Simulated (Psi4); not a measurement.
# NBrO (nitrosyl bromide): B3LYP/6-31G(d) (spherical functions, sweep point 4)

What is the vertical ionisation energy of NBrO (nitrosyl bromide) at B3LYP/6-31G* (spherical functions, sweep point 4)? 

Program for the calculation: Psi4 1.11.

4 further runs of the same task are left out: 4 set aside as unsound or not needed.

## 1. The system as given

The species is NBrO (3 atoms), meant as a singlet with charge 0. SMILES: `O=NBr`. The shape is that of a GFN2-xTB optimisation.

Bond lengths: O1–N2 1.157 Å, N2–Br3 1.983 Å. Angles: O1–N2–Br3 116.9°.

## 2. The energy at B3LYP/6-31G(d) (spherical functions, sweep point 4)

The input, input.dat:

```
memory 1.6 GB

molecule mol {
  0 1
  O      1.77770316    -1.20664682     0.84816578
  N     -0.14127593    -1.09995289    -0.19558665
  Br    -1.63642723     2.30659971    -0.65257912
  units au
  symmetry c1
}

set {
  puream true
  scf_type pk
  dft_radial_points 50
  dft_spherical_points 194
}

energy_value, wavefunction = energy('b3lyp/6-31G*', return_wfn=True)
print_variables()
```

On the command line:

```
$ psi4 -i input.dat -o output.dat -n 1
```

output.dat:

```text
[...]
  Running in c1 symmetry.
[...]
  Nuclear repulsion =  145.618835837155189
[...]
  Multiplicity = 1
[...]
  Nalpha       = 25
  Nbeta        = 25
[...]
    Number of basis functions: 60
[...]
   @RKS iter   1: -2703.42682174480387   -1.44536e+00   2.47931e-02 ADIIS/DIIS
[...]
   @RKS iter  10: -2703.76265662496644   -3.62866e-08   5.86466e-07 DIIS
[...]
    Orbital Energies [Eh]
    ---------------------
    Doubly Occupied:
       1A   -482.826254     2A    -62.522384     3A    -56.341410
       4A    -56.338830     5A    -56.337958     6A    -19.302508
       7A    -14.547786     8A     -8.719674     9A     -6.548317
      10A     -6.538765    11A     -6.535926    12A     -2.642650
      13A     -2.640422    14A     -2.638232    15A     -2.630707
      16A     -2.630563    17A     -1.275784    18A     -0.819706
      19A     -0.687228    20A     -0.549636    21A     -0.540473
      22A     -0.524521    23A     -0.313220    24A     -0.304839
      25A     -0.285785
[...]
  @RKS Final Energy: -2703.76265662496644
   => Energetics <=
    Nuclear Repulsion Energy =            145.6188358371551885
    One-Electron Energy =               -4048.2535096815709039
    Two-Electron Energy =                1284.7174875864475325
    DFT Exchange-Correlation Energy =     -85.8454703669981285
    Empirical Dispersion Energy =           0.0000000000000000
    VV10 Nonlocal Energy =                  0.0000000000000000
    Total Energy =                      -2703.7626566249664393
[...]
 Multipole Moments:
 ------------------------------------------------------------------------------------
     Multipole            Electronic (a.u.)      Nuclear  (a.u.)        Total (a.u.)
 ------------------------------------------------------------------------------------
 L = 1.  Multiply by 2.5417464519 to convert [e a0] to [Debye]
 Dipole X            :         -3.1090092            3.3163289            0.2073197
 Dipole Y            :          3.9979157           -4.2751140           -0.2771983
 Dipole Z            :         -0.0000000           -0.0000000           -0.0000000
 Magnitude           :                                                    0.3461507
[...]
```

Run time: 2.3 s. Hardware: 1 thread of AMD EPYC 9R14 (Zen 4), shared host; peak memory 0.27 GiB.

## 3. The doublet cation at the same level

The input, calc.in:

```
memory 1600 MB

molecule system {
  1 2
  O      1.77770316    -1.20664682     0.84816578
  N     -0.14127593    -1.09995289    -0.19558665
  Br    -1.63642723     2.30659971    -0.65257912
  units au
  symmetry c1
}

set {
  reference uks
  puream true
  scf_type pk
  dft_radial_points 50
  dft_spherical_points 194
  maxiter 150
}

result, w = energy('b3lyp/6-31G*', return_wfn=True)
```

On the command line:

```
$ psi4 -i calc.in -o calc.out -n 1
```

calc.out:

```text
[...]
  Running in c1 symmetry.
[...]
  Nuclear repulsion =  145.618835837155189
[...]
  Multiplicity = 2
[...]
  Nalpha       = 25
  Nbeta        = 24
[...]
    Number of basis functions: 60
[...]
   @UKS iter   1: -2703.06228657818792   -1.08082e+00   2.41003e-02 ADIIS/DIIS
[...]
   @UKS iter  15: -2703.36923964344805   -4.96880e-08   6.05024e-07 DIIS
[...]
   @S^2 Observed:                7.695410416E-01
[...]
    Orbital Energies [Eh]
    ---------------------
    Alpha Occupied:
       1A   -483.157005     2A    -62.850521     3A    -56.673062
       4A    -56.665848     5A    -56.665417     6A    -19.639133
       7A    -14.874922     8A     -9.047103     9A     -6.883925
      10A     -6.861280    11A     -6.860063    12A     -2.975546
      13A     -2.969906    14A     -2.969040    15A     -2.951789
      16A     -2.951782    17A     -1.590867    18A     -1.135207
      19A     -0.996327    20A     -0.865981    21A     -0.840486
      22A     -0.840025    23A     -0.614949    24A     -0.601223
      25A     -0.598540
    Alpha Virtual:
[...]
  @UKS Final Energy: -2703.36923964344805
   => Energetics <=
    Nuclear Repulsion Energy =            145.6188358371551885
    One-Electron Energy =               -4032.4301978595922265
    Two-Electron Energy =                1268.9700218105481326
    DFT Exchange-Correlation Energy =     -85.5278994315588790
    Empirical Dispersion Energy =           0.0000000000000000
    VV10 Nonlocal Energy =                  0.0000000000000000
    Total Energy =                      -2703.3692396434480543
[...]
 Multipole Moments:
 ------------------------------------------------------------------------------------
     Multipole            Electronic (a.u.)      Nuclear  (a.u.)        Total (a.u.)
 ------------------------------------------------------------------------------------
 L = 1.  Multiply by 2.5417464519 to convert [e a0] to [Debye]
 Dipole X            :         -2.7969816            3.3163289            0.5193474
 Dipole Y            :          3.6198791           -4.2751140           -0.6552349
 Dipole Z            :          0.0000000           -0.0000000            0.0000000
 Magnitude           :                                                    0.8360948
[...]
```

It took 3 s on 1 thread of AMD EPYC 9R14 (Zen 4), shared host; peak memory 0.27 GiB.

## 4. What came out

At B3LYP/6-31G* (spherical functions, sweep point 4):

| quantity | value |
| --- | --- |
| singlet NBrO: total energy | -2703.76266 Eh |
| singlet NBrO: dipole moment | 0.88 D |
| singlet NBrO: HOMO energy | -7.78 eV |
| singlet NBrO: LUMO energy | -3.69 eV |
| singlet NBrO: HOMO–LUMO gap | 4.09 eV |
| doublet cation: total energy | -2703.36924 Eh |
| doublet cation: HOMO energy (highest over α and β) | -15.88 eV |
| doublet cation: LUMO energy (lowest over α and β) | -13.64 eV |
| doublet cation: ⟨S²⟩ | 0.770 |
| vertical ionisation energy (to the doublet cation) | 10.705 eV |

**Reading.** The vertical ionisation energy comes to 10.71 eV (247 kcal/mol). The negative HOMO energy of the first species, 7.78 eV, lies 2.93 eV below that difference.
